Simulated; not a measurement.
# ErInO3: the cost of one run

Computed with an electronic-structure code (DFT PBE, scalar-relativistic, plane waves, PAW; 4f electrons in the core of a trivalent norm-conserving potential, unless a step's input says otherwise).

## 1. Starting point

Symmetry: Pm-3m, No. 221, cubic system. Conventional cell: a = 4.040 Å, b = 4.040 Å, c = 4.040 Å, α = 90.00°, β = 90.00°, γ = 90.00°. Er (site symmetry m-3m) has 12 O at 2.86 Å in its first shell of neighbours. In (site symmetry m-3m) is surrounded by 6 O at 2.02 Å. O (site symmetry 4/mmm) has 2 In at 2.02 Å and 4 Er at 2.86 Å in its first shell of neighbours.

Coordinates:

```
CELL_PARAMETERS angstrom
4.04018 0.00000 0.00000
0.00000 4.04018 0.00000
0.00000 0.00000 4.04018
ATOMIC_POSITIONS crystal
Er 0.00000 0.00000 0.00000
In 0.50000 0.50000 0.50000
O 0.00000 0.50000 0.50000
O 0.50000 0.00000 0.50000
O 0.50000 0.50000 0.00000
```

The cell is invented: species swapped into a database cell of RbHgF3 (Pm-3m, No. 221), with Er on the Rb sites, In on the Hg sites and O on the F sites. Its size is a rough estimate.

## 2. A first look at the guess

File input.yaml:

```yaml
crystal:
  lattice:
    - [4.04017821, 0.0, 0.0]
    - [0.0, 4.04017821, 0.0]
    - [0.0, 0.0, 4.04017821]
  atoms:
    - { symbol: Er, position: [0.0, 0.0, 0.0] }
    - { symbol: In, position: [0.5, 0.5, 0.5] }
    - { symbol: O, position: [0.0, 0.5, 0.5] }
    - { symbol: O, position: [0.5, 0.0, 0.5] }
    - { symbol: O, position: [0.5, 0.5, 0.0] }
basis:
  ecutwfc: 770
kpoints:
  mp_grid: { grid: [4, 4, 4] }
hamiltonian:
  xc: pbe
  pseudopotentials:
    kind: paw
    paw: { Er: "pseudopotentials/pbe/nc/lanthanide_3plus/Er.nc.paw" }
scf:
  occupations: { method: gaussian, width: 0.1 }
  lower_state_search: "off"
output:
  forces: true
  stress: true
  eigenvalues: true
```

Command:

```bash
$ dft run input.yaml --threads 1 --pin off --max-ram 2560MiB --backend cpu --events-out ev --progress --plain --runs-dir out
```

What time and memory should one allow on 1 thread of AMD EPYC (Zen 3), shared host?

About 6.8 s, with a peak of 0.39 GiB.
